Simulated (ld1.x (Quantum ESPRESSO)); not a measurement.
**Pseudopotential generation for Cd: RRKJ, PBE**

Aim: build the potential from the settings below, then test how well it stands in for the atom: other configurations, scattering, ghost states and the plane-wave cutoff that it needs.

Program: ld1.x (Quantum ESPRESSO) 7.5. Reference atom: PBE, scalar-relativistic, spherical and spin-unpolarised. All values are calculated.

### 1 The atom and the settings

Typed settings, in words:

```json
{
  "element": "cadmium (Cd, Z = 48)",
  "type": "norm-conserving RRKJ (Kleinman–Bylander form)",
  "frozen core": "[Kr]",
  "valence charge": "12",
  "reference configuration": "4d10 5s2 5p0",
  "partial waves": "5s (bound): rc 2.40 bohr; 5p (bound, empty): rc 2.30 bohr; 4d (bound): rc 1.40 bohr",
  "local potential": "the d channel",
  "core correction": "a·sin(br)/r model core inside 0.95 bohr"
}
```

The nodes and maxima of the atom's own shells, from an earlier all-electron run, set the scale for the radii.

All-electron outer shells of the reference configuration (PBE, scalar-relativistic, ld1.x):

| shell | level (eV) | outermost node (bohr) | outermost maximum (bohr) |
| --- | --- | --- | --- |
| 4s | -105.92 | 0.43 | 0.79 |
| 4p | -66.97 | 0.43 | 0.84 |
| 4d | -11.73 | 0.42 | 0.98 |
| 5s | -5.66 | 1.07 | 2.35 |
| 5p | -1.18 | 1.20 | 3.33 |

### 2 The generation run

File Cd.in:

```
 &input
   title='Cd', zed=48., rel=1, dft='PBE', iswitch=3,
   config='[Kr] 4d10 5s2 5p0',
   nld=3, rlderiv=2.60, eminld=-3.0, emaxld=5.0, deld=0.02
 /
 &inputp
   pseudotype=2, tm=.false., rho0=0.02, lloc=2,
   nlcc=.true., rcore=0.95,
   file_pseudopw='Cd.UPF', file_wfcaegen='ae.wfc', file_wfcncgen='nc.wfc', file_beta='beta', file_chi='chi'
 /
3
5S  1  0   2.00   0.00  2.40  2.40  0.0
5P  2  1   0.00   0.00  2.30  2.30  0.0
4D  3  2  10.00   0.00  1.40  1.40  0.0
 &test
   configts(1)='4d10 5s2 5p0'
 /
```

Command:

```bash
ld1.x < Cd.in > Cd.out
```

The output, Cd.out (without the banner and most projector matrices):

```text
     Program LD1 v.7.5
     --------------------------- All-electron run ----------------------------

     Cd
     scalar relativistic calculation

     atomic number is 48.00
     dft =PBE   lsd =0 sic =0 latt =0  beta=0.20 tr2=1.0E-14
     Exchange-correlation= PBE
                           (   1   4   3   4   0   0   0)
     mesh =1239 r(mesh) =  99.86297 a.u. xmin = -7.00 dx = 0.01250
     1 Ry =  13.60569312 eV, c = 137.03599908

     n l     nl                  e(Ry)          e(Ha)          e(eV)
     1 0     1S 1( 2.00)     -1949.6083      -974.8042    -26525.7728
     2 0     2S 1( 2.00)      -289.4416      -144.7208     -3938.0529
     2 1     2P 1( 6.00)      -259.7080      -129.8540     -3533.5072
     3 0     3S 1( 2.00)       -53.9458       -26.9729      -733.9697
     3 1     3P 1( 6.00)       -44.1926       -22.0963      -601.2706
     4 0     4S 1( 2.00)        -7.7848        -3.8924      -105.9175
     4 1     4P 1( 6.00)        -4.9220        -2.4610       -66.9671
     3 2     3D 1(10.00)       -28.9318       -14.4659      -393.6377
     4 2     4D 1(10.00)        -0.8624        -0.4312       -11.7329
     5 0     5S 1( 2.00)        -0.4159        -0.2080        -5.6592
     5 1     5P 1( 0.00)        -0.0870        -0.0435        -1.1835

     final scf error:  7.0E-15 reached in  26 iterations

     Etot =  -11189.313619 Ry,   -5594.656809 Ha, -152238.367353 eV

     Ekin =   11643.488319 Ry,    5821.744159 Ha,  158417.728944 eV
     Encl =  -27054.241347 Ry,  -13527.120673 Ha, -368091.705440 eV
     Eh   =    4530.042769 Ry,    2265.021385 Ha,   61634.371750 eV
     Exc  =    -308.603360 Ry,    -154.301680 Ha,   -4198.762607 eV

     normalization and overlap integrals

     s(1S/1S) =  1.000000  <r> =   0.0304  <r2> =    0.0012  r(max) =   0.0196
     s(2S/2S) =  1.000000  <r> =   0.1317  <r2> =    0.0204  r(max) =   0.1112
     s(2P/2P) =  1.000000  <r> =   0.1149  <r2> =    0.0161  r(max) =   0.0888
     s(3S/3S) =  1.000000  <r> =   0.3583  <r2> =    0.1468  r(max) =   0.3259
     s(3P/3P) =  1.000000  <r> =   0.3571  <r2> =    0.1480  r(max) =   0.3178
     s(4S/4S) =  1.000000  <r> =   0.8791  <r2> =    0.8757  r(max) =   0.7916
     s(4P/4P) =  1.000000  <r> =   0.9602  <r2> =    1.0567  r(max) =   0.8427
     s(3D/3D) =  1.000000  <r> =   0.3347  <r2> =    0.1333  r(max) =   0.2668
     s(4D/4D) =  1.000000  <r> =   1.2895  <r2> =    2.0329  r(max) =   0.9790
     s(5S/5S) =  1.000000  <r> =   2.8995  <r2> =    9.7602  r(max) =   2.3486
     s(5P/5P) =  1.000000  <r> =   4.5624  <r2> =   25.1869  r(max) =   3.3328

     ------------------------ End of All-electron run ------------------------

     --------------------- Generating NC pseudopotential ---------------------

      Generating local pot.: lloc=2, matching radius rcloc =   1.4000

      Computing core charge for nlcc:

       r > 0.95 : true rho core
       r < 0.95 : rho core = a sin(br)/r    a=  16.21  b=   2.52

      Integrated core pseudo-charge :   9.83

      Wfc   5S  rcut= 2.408  Estimated cut-off energy=        7.74 Ry
      Using 4 Bessel functions for this wfc, rho(0) = 0.020
      This function has    0 nodes for 0 < r <    2.408

      Wfc   5P  rcut= 2.291  Estimated cut-off energy=       32.28 Ry
      This function has    0 nodes for 0 < r <    2.291

     ------------------- End of pseudopotential generation -------------------

     [... the all-electron block is printed once more ...]


     Computing logarithmic derivative in   2.61188
     Computing logarithmic derivative in   2.61188
     Computing the partial wave expansion
     R is outside the sphere for l=    0 j= 0.00
     R is outside the sphere for l=    1 j= 0.00
       no projector for channel:   2

     ---------------------- Testing the pseudopotential ----------------------

     Cd
     scalar relativistic calculation

     atomic number is 48.00   valence charge is 12.00
     dft =PBE   lsd =0 sic =0 latt =0  beta=0.20 tr2=1.0E-14
     mesh =1239 r(mesh) =  99.86297 xmin = -7.00 dx = 0.01250

     n l     nl             e AE (Ry)        e PS (Ry)    De AE-PS (Ry)
     3 2     4D   1(10.00)       -0.86235       -0.86236        0.00001
     1 0     5S   1( 2.00)       -0.41595       -0.41595        0.00000
     2 1     5P   1( 0.00)       -0.08698       -0.08698       -0.00000

     eps = 6.6E-15  iter = 19

     Etot =  -11189.313619 Ry,   -5594.656809 Ha, -152238.367353 eV
     Etotps =  -111.117419 Ry,     -55.558710 Ha,   -1511.829508 eV

     Ekin =      77.879277 Ry,      38.939639 Ha,    1059.601546 eV
     Encl =    -241.919196 Ry,    -120.959598 Ha,   -3291.478347 eV
     Ehrt =      87.086985 Ry,      43.543492 Ha,    1184.878789 eV
     Ecxc =     -35.446195 Ry,     -17.723098 Ha,    -482.270052 eV
     (Ecc =     -16.736411 Ry,      -8.368205 Ha,    -227.710470 eV)
     Epseu=       1.281710 Ry,       0.640855 Ha,      17.438557 eV

     ---------------------- End of pseudopotential test ----------------------
```

Run time: 3.6 s. Hardware: 1 thread, shared host. This counts the later configuration tests of the new file too.

Partial waves on a coarse radial grid (AE all-electron, PS pseudo):

```tsv
r (bohr)	4d AE	4d PS
0.120	-0.3144	0.0101
0.240	-0.4681	0.0746
0.360	-0.1870	0.2183
0.480	0.2165	0.4230
0.600	0.5575	0.6380
0.720	0.7845	0.8110
0.840	0.9043	0.9137
0.960	0.9436	0.9476
1.080	0.9301	0.9315
1.200	0.8855	0.8857
1.320	0.8245	0.8245
1.440	0.7566	0.7566
1.560	0.6876	0.6876
1.680	0.6209	0.6209
1.800	0.5582	0.5582
1.920	0.5003	0.5003
2.040	0.4475	0.4475
2.160	0.3997	0.3997
2.280	0.3567	0.3567
2.400	0.3181	0.3181
2.520	0.2836	0.2836
2.640	0.2527	0.2527
2.760	0.2252	0.2252
2.880	0.2007	0.2007
3.000	0.1788	0.1788
3.120	0.1593	0.1593
```

### 3 Transferability test

File Cd.test.in:

```
 &input
   title='Cd', zed=48., rel=1, dft='PBE', iswitch=2,
   config='[Kr] 4d10 5s2 5p0'
 /
 &test
   file_pseudo='Cd.UPF', nconf=8,
   configts(1)='4d10 5s2 5p0',
   configts(2)='4d10 5s1 5p0',
   configts(3)='4d10 5s0 5p0',
   configts(4)='4d9 5s0 5p0',
   configts(5)='4d9 5s2 5p1',
   configts(6)='4d10 5s1.5 5p0',
   configts(7)='4d10 5s1 5p1',
   configts(8)='4d9 5s2 5p0'
 /
```

Command:

```bash
ld1.x < Cd.test.in > Cd.test.out
```

Cd.test.out, the pseudopotential blocks, each with the warnings that came before it:

```text
     ---------------------- Testing the pseudopotential ----------------------

     Cd
     scalar relativistic calculation

     atomic number is 48.00   valence charge is 12.00
     dft =PBE   lsd =0 sic =0 latt =0  beta=0.20 tr2=1.0E-14
     mesh =1239 r(mesh) =  99.86297 xmin = -7.00 dx = 0.01250

     n l     nl             e AE (Ry)        e PS (Ry)    De AE-PS (Ry)
     3 2     4D   1(10.00)       -0.86235       -0.86236        0.00001
     1 0     5S   1( 2.00)       -0.41595       -0.41595        0.00000
     2 1     5P   1( 0.00)       -0.08698       -0.08698       -0.00000

     eps = 5.6E-15  iter = 16

     Etot =  -11189.313619 Ry,   -5594.656809 Ha, -152238.367353 eV
     Etotps =  -111.117421 Ry,     -55.558711 Ha,   -1511.829534 eV

     Ekin =      77.879274 Ry,      38.939637 Ha,    1059.601507 eV
     Encl =    -241.919196 Ry,    -120.959598 Ha,   -3291.478340 eV
     Ehrt =      87.086985 Ry,      43.543492 Ha,    1184.878793 eV
     Ecxc =     -35.446195 Ry,     -17.723098 Ha,    -482.270052 eV
     (Ecc =     -16.736411 Ry,      -8.368205 Ha,    -227.710470 eV)
     Epseu=       1.281710 Ry,       0.640855 Ha,      17.438559 eV

     ---------------------- End of pseudopotential test ----------------------

     ---------------------- Testing the pseudopotential ----------------------

     Cd
     scalar relativistic calculation

     atomic number is 48.00   valence charge is 12.00
     dft =PBE   lsd =0 sic =0 latt =0  beta=0.20 tr2=1.0E-14
     mesh =1239 r(mesh) =  99.86297 xmin = -7.00 dx = 0.01250

     n l     nl             e AE (Ry)        e PS (Ry)    De AE-PS (Ry)
     3 2     4D   1(10.00)       -1.50745       -1.50553       -0.00193
     1 0     5S   1( 1.00)       -0.95974       -0.96044        0.00071
     2 1     5P   1( 0.00)       -0.54202       -0.54268        0.00066

     eps = 2.0E-15  iter = 16

     Etot =  -11188.632128 Ry,   -5594.316064 Ha, -152229.095196 eV
     Etotps =  -110.435544 Ry,     -55.217772 Ha,   -1502.552126 eV
     dEtot_ae =       0.681491 Ry
     dEtot_ps =       0.681877 Ry,   Delta E=      -0.000386 Ry

     Ekin =      78.455552 Ry,      39.227776 Ha,    1067.442171 eV
     Encl =    -234.362442 Ry,    -117.181221 Ha,   -3188.663464 eV
     Ehrt =      79.705702 Ry,      39.852851 Ha,    1084.451327 eV
     Ecxc =     -35.042204 Ry,     -17.521102 Ha,    -476.773480 eV
     (Ecc =     -16.736411 Ry,      -8.368205 Ha,    -227.710470 eV)
     Epseu=       0.807847 Ry,       0.403924 Ha,      10.991319 eV

     ---------------------- End of pseudopotential test ----------------------

     Warning: n=2, l=1 expected 0 nodes, found 1
     ---------------------- Testing the pseudopotential ----------------------

     Cd
     scalar relativistic calculation

     atomic number is 48.00   valence charge is 12.00
     dft =PBE   lsd =0 sic =0 latt =0  beta=0.20 tr2=1.0E-14
     mesh =1239 r(mesh) =  99.86297 xmin = -7.00 dx = 0.01250

     n l     nl             e AE (Ry)        e PS (Ry)    De AE-PS (Ry)
     3 2     4D   1(10.00)       -2.23756       -2.23473       -0.00282
     1 0     5S   1( 0.00)       -1.56658       -1.56956        0.00298
     2 1     5P   1( 0.00)       -1.07267       -1.22710        0.15442  !

     eps = 1.7E-15  iter = 11

     Etot =  -11187.373385 Ry,   -5593.686692 Ha, -152211.969123 eV
     Etotps =  -109.174927 Ry,     -54.587464 Ha,   -1485.400560 eV
     dEtot_ae =       1.940234 Ry
     dEtot_ps =       1.942494 Ry,   Delta E=      -0.002260 Ry

     Ekin =      79.210472 Ry,      39.605236 Ha,    1077.713368 eV
     Encl =    -225.758856 Ry,    -112.879428 Ha,   -3071.605715 eV
     Ehrt =      71.971356 Ry,      35.985678 Ha,     979.220182 eV
     Ecxc =     -34.597899 Ry,     -17.298949 Ha,    -470.728395 eV
     (Ecc =     -16.736411 Ry,      -8.368205 Ha,    -227.710470 eV)

     ---------------------- End of pseudopotential test ----------------------

     ---------------------- Testing the pseudopotential ----------------------

     Cd
     scalar relativistic calculation

     atomic number is 48.00   valence charge is 12.00
     dft =PBE   lsd =0 sic =0 latt =0  beta=0.20 tr2=1.0E-14
     mesh =1239 r(mesh) =  99.86297 xmin = -7.00 dx = 0.01250

     n l     nl             e AE (Ry)        e PS (Ry)    De AE-PS (Ry)
     3 2     4D   1( 9.00)       -3.36791       -3.38065        0.01274  !
     1 0     5S   1( 0.00)       -2.37125       -2.37714        0.00590  !
     2 1     5P   1( 0.00)       -1.77919       -1.77919        0.00000

     eps = 2.7E-15  iter = 22

     Etot =  -11184.579779 Ry,   -5592.289889 Ha, -152173.960183 eV
     Etotps =  -106.376958 Ry,     -53.188479 Ha,   -1447.332243 eV
     dEtot_ae =       4.733840 Ry
     dEtot_ps =       4.740463 Ry,   Delta E=      -0.006624 Ry

     Ekin =      75.959533 Ry,      37.979767 Ha,    1033.482100 eV
     Encl =    -209.833609 Ry,    -104.916805 Ha,   -2854.931694 eV
     Ehrt =      60.840656 Ry,      30.420328 Ha,     827.779289 eV
     Ecxc =     -33.343537 Ry,     -16.671769 Ha,    -453.661938 eV
     (Ecc =     -16.736411 Ry,      -8.368205 Ha,    -227.710470 eV)

     ---------------------- End of pseudopotential test ----------------------

     BEWARE! Errors in PS-KS equations
     ---------------------- Testing the pseudopotential ----------------------

     Cd
     scalar relativistic calculation

     atomic number is 48.00   valence charge is 12.00
     dft =PBE   lsd =0 sic =0 latt =0  beta=0.20 tr2=1.0E-14
     mesh =1239 r(mesh) =  99.86297 xmin = -7.00 dx = 0.01250

     n l     nl             e AE (Ry)        e PS (Ry)    De AE-PS (Ry)
     3 2     4D   1( 9.00)       -1.26867       -1.81607        0.54739  !
     1 0     5S   1( 2.00)       -0.58792       -1.07015        0.48223  !
     2 1     5P   1( 1.00)       -0.18563       -0.18563        0.00000

     eps = 1.9E-16  iter = 28

     Etot =  -11188.384156 Ry,   -5594.192078 Ha, -152225.721371 eV
     Etotps =  -109.977282 Ry,     -54.988641 Ha,   -1496.317150 eV
     dEtot_ae =       0.929463 Ry
     dEtot_ps =       1.140139 Ry,   Delta E=      -0.210677 Ry

     Ekin =      74.561951 Ry,      37.280975 Ha,    1014.467021 eV
     Encl =    -228.562386 Ry,    -114.281193 Ha,   -3109.749687 eV
     Ehrt =      76.512070 Ry,      38.256035 Ha,    1040.999748 eV
     Ecxc =     -34.392855 Ry,     -17.196427 Ha,    -467.938631 eV
     (Ecc =     -16.736411 Ry,      -8.368205 Ha,    -227.710470 eV)
     Epseu=       1.903938 Ry,       0.951969 Ha,      25.904400 eV

     ---------------------- End of pseudopotential test ----------------------

     ---------------------- Testing the pseudopotential ----------------------

     Cd
     scalar relativistic calculation

     atomic number is 48.00   valence charge is 12.00
     dft =PBE   lsd =0 sic =0 latt =0  beta=0.20 tr2=1.0E-14
     mesh =1239 r(mesh) =  99.86297 xmin = -7.00 dx = 0.01250

     n l     nl             e AE (Ry)        e PS (Ry)    De AE-PS (Ry)
     3 2     4D   1(10.00)       -1.17254       -1.17155       -0.00099
     1 0     5S   1( 1.50)       -0.67852       -0.67874        0.00022
     2 1     5P   1( 0.00)       -0.30181       -0.30199        0.00018

     eps = 9.6E-16  iter = 14

     Etot =  -11189.040914 Ry,   -5594.520457 Ha, -152234.657015 eV
     Etotps =  -110.844617 Ry,     -55.422308 Ha,   -1508.117840 eV
     dEtot_ae =       0.272705 Ry
     dEtot_ps =       0.272804 Ry,   Delta E=      -0.000100 Ry

     Ekin =      78.141839 Ry,      39.070920 Ha,    1063.173885 eV
     Encl =    -238.287795 Ry,    -119.143898 Ha,   -3242.070615 eV
     Ehrt =      83.468252 Ry,      41.734126 Ha,    1135.643427 eV
     Ecxc =     -35.250936 Ry,     -17.625468 Ha,    -479.613423 eV
     (Ecc =     -16.736411 Ry,      -8.368205 Ha,    -227.710470 eV)
     Epseu=       1.084023 Ry,       0.542012 Ha,      14.748886 eV

     ---------------------- End of pseudopotential test ----------------------

     ---------------------- Testing the pseudopotential ----------------------

     Cd
     scalar relativistic calculation

     atomic number is 48.00   valence charge is 12.00
     dft =PBE   lsd =0 sic =0 latt =0  beta=0.20 tr2=1.0E-14
     mesh =1239 r(mesh) =  99.86297 xmin = -7.00 dx = 0.01250

     n l     nl             e AE (Ry)        e PS (Ry)    De AE-PS (Ry)
     3 2     4D   1(10.00)       -1.00419       -1.00448        0.00029
     1 0     5S   1( 1.00)       -0.50918       -0.50929        0.00010
     2 1     5P   1( 1.00)       -0.15257       -0.15255       -0.00002

     eps = 9.0E-15  iter = 15

     Etot =  -11188.970706 Ry,   -5594.485353 Ha, -152233.701793 eV
     Etotps =  -110.774397 Ry,     -55.387198 Ha,   -1507.162445 eV
     dEtot_ae =       0.342912 Ry
     dEtot_ps =       0.343025 Ry,   Delta E=      -0.000112 Ry

     Ekin =      78.482621 Ry,      39.241311 Ha,    1067.810458 eV
     Encl =    -240.253515 Ry,    -120.126757 Ha,   -3268.815597 eV
     Ehrt =      85.440852 Ry,      42.720426 Ha,    1162.482015 eV
     Ecxc =     -35.306837 Ry,     -17.653419 Ha,    -480.373992 eV
     (Ecc =     -16.736411 Ry,      -8.368205 Ha,    -227.710470 eV)
     Epseu=       0.862482 Ry,       0.431241 Ha,      11.734671 eV

     ---------------------- End of pseudopotential test ----------------------

     ---------------------- Testing the pseudopotential ----------------------

     Cd
     scalar relativistic calculation

     atomic number is 48.00   valence charge is 12.00
     dft =PBE   lsd =0 sic =0 latt =0  beta=0.20 tr2=1.0E-14
     mesh =1239 r(mesh) =  99.86297 xmin = -7.00 dx = 0.01250

     n l     nl             e AE (Ry)        e PS (Ry)    De AE-PS (Ry)
     3 2     4D   1( 9.00)       -1.80616       -1.81607        0.00991  !
     1 0     5S   1( 2.00)       -1.07221       -1.07015       -0.00205
     2 1     5P   1( 0.00)       -0.61331       -0.61331        0.00000

     eps = 5.9E-15  iter = 11

     Etot =  -11187.992505 Ry,   -5593.996252 Ha, -152220.392685 eV
     Etotps =  -109.791649 Ry,     -54.895825 Ha,   -1493.791485 eV
     dEtot_ae =       1.321114 Ry
     dEtot_ps =       1.325772 Ry,   Delta E=      -0.004658 Ry

     Ekin =      74.747585 Ry,      37.373792 Ha,    1016.992703 eV
     Encl =    -228.562388 Ry,    -114.281194 Ha,   -3109.749715 eV
     Ehrt =      76.512071 Ry,      38.256036 Ha,    1040.999759 eV
     Ecxc =     -34.392855 Ry,     -17.196428 Ha,    -467.938633 eV
     (Ecc =     -16.736411 Ry,      -8.368205 Ha,    -227.710470 eV)
     Epseu=       1.903938 Ry,       0.951969 Ha,      25.904401 eV

     ---------------------- End of pseudopotential test ----------------------
```

1 test gave no usable energy difference (4d9 5s2 5p1).

The tests as a table, with energies relative to 4d10 5s2 5p0. A star marks tests that logged a warning.

```tsv
valence configuration	charge	ΔE all-electron (eV)	error AE − PS (meV)
4d10 5s1 5p0	+1	9.272	-5.3
4d10 5s0 5p0 *	+2	26.398	-31
4d9 5s0 5p0	+3	64.407	-90
4d10 5s1.5 5p0	+0.5	3.710	-1.4
4d10 5s1 5p1	0	4.666	-1.5
4d9 5s2 5p0	+1	17.975	-63
```

### 4 Logarithmic derivatives

Taken from the files of the generation run. The phase is arctan(r·u′/u) with u = r·R, unwrapped, with energies in Ry. A pole is an energy at which the radial function vanishes at the test radius. The pseudo phase is shifted by a multiple of π to meet the all-electron one at the reference energy. Levels narrower than the energy grid can be missing from the poles. The last column is the largest difference on the grid between −1 and +1 Ry.

```tsv
channel	radius (bohr)	reference (Ry)	poles AE	poles PS	window around the reference with phases within 0.05 rad (Ry)	largest difference near zero (rad)
s	2.61	-0.42	1.49	1.39	below 2.5	0.008
p	2.61	-0.09	2.74	2.55	below 3.8	0.010
d	2.61	-0.86	-0.70	-0.70	the whole range	0.000
```

Phases (rad) along the scan:

```tsv
E (Ry)	p AE	p PS	d AE	d PS
-3.00	1.334	1.335	1.349	1.349
-2.52	1.308	1.308	1.327	1.327
-2.04	1.274	1.273	1.291	1.291
-1.56	1.223	1.222	1.219	1.219
-1.08	1.141	1.140	0.767	0.767
-0.60	0.987	0.986	-1.653	-1.653
-0.12	0.614	0.614	-1.810	-1.810
0.36	-0.312	-0.317	-1.909	-1.909
0.84	-1.047	-1.056	-2.041	-2.040
1.32	-1.319	-1.330	-2.294	-2.294
1.80	-1.445	-1.459	-2.929	-2.927
2.28	-1.520	-1.537	-3.858	-3.857
2.76	-1.573	-1.595	-4.296	-4.295
3.24	-1.616	-1.647	-4.479	-4.479
3.72	-1.656	-1.702	-4.577	-4.576
4.20	-1.697	-1.775	-4.639	-4.639
4.68	-1.747	-1.898	-4.684	-4.684
```

### 5 Cutoff and ghost test in a Bessel basis

This step uses the generator's waves and projectors in a separate script. Basis: spherical Bessel functions vanishing at 20 bohr, q² up to the cutoff; potential fixed at the reference.

All-electron valence levels (Ry): 5s -0.4159, 5p -0.0870, 4d -0.8623. The lowest levels of each channel (Ry) by cutoff; the last column sums, over occupied levels, occupation times the distance from the level at 400 Ry. A positive value at high cutoff is not a bound level.

```tsv
cutoff (Ry)	s #1	s #2	p #1	p #2	d #1	f #1	Σ f·Δε (mRy)
8	-0.6317	-0.0300	-0.0866	0.0505	0.0566	0.1127	9620.8
18	-6.3414	-0.4062	-0.6526	-0.0870	-0.1486	0.1127	7157.3
35	-8.5677	-0.4159	-3.1656	-0.0870	-0.6589	0.1127	2034.8
60	-8.7800	-0.4159	-3.6237	-0.0870	-0.8520	0.1127	103.9
80	-8.7821	-0.4159	-3.6422	-0.0870	-0.8618	0.1127	6.0
100	-8.7830	-0.4159	-3.6424	-0.0870	-0.8622	0.1127	1.4
120	-8.7836	-0.4160	-3.6429	-0.0870	-0.8623	0.1127	0.9
160	-8.7838	-0.4160	-3.6432	-0.0870	-0.8623	0.1127	0.1
400	-8.7838	-0.4160	-3.6432	-0.0870	-0.8624	0.1127	0.0
```

The sum stays within 10 mRy from 80 Ry and within 1 mRy from 120 Ry. The sum leaves out empty levels, which can need more. Ghost test: ghost states, bound below the all-electron valence or empty levels of the same l: s at -119.5 eV, p at -49.6 eV.

### 6 Summary of results

| quantity | value |
| --- | --- |
| cutoffs for 10 and 1 mRy, occupied levels | 80 Ry and 120 Ry |
| bound ghosts | s at -119.51 eV, p at -49.57 eV |
| largest test error (AE − PS) | -90 meV, for 4d9 5s0 5p0 (1 test unsolved) |
| largest phase difference near zero energy, channels read | 0.010 rad |

What this shows: A bound ghost (s, p) makes it unfit for use: electrons can fall into a state that the atom doesn't have. The worst unpolarised test, 4d9 5s0 5p0, is off by 90 meV on 64.4 eV; by total energies transferability rates as fair where solved. That test lies far up in energy; among those under 40 eV, nearer to bonding, the largest error is 63 meV. Of the tests 1 gave no usable energy difference, which is a warning in itself. By its cutoff, 80 Ry for the looser tolerance, it is hard. The slowest occupied level is 4d: taken alone it needs 80 Ry to come within 1 mRy, against 30 Ry for 5s. Near zero energy the phases of the channels with partial waves agree within 0.010 rad. All of this concerns the isolated atom, not yet a solid.
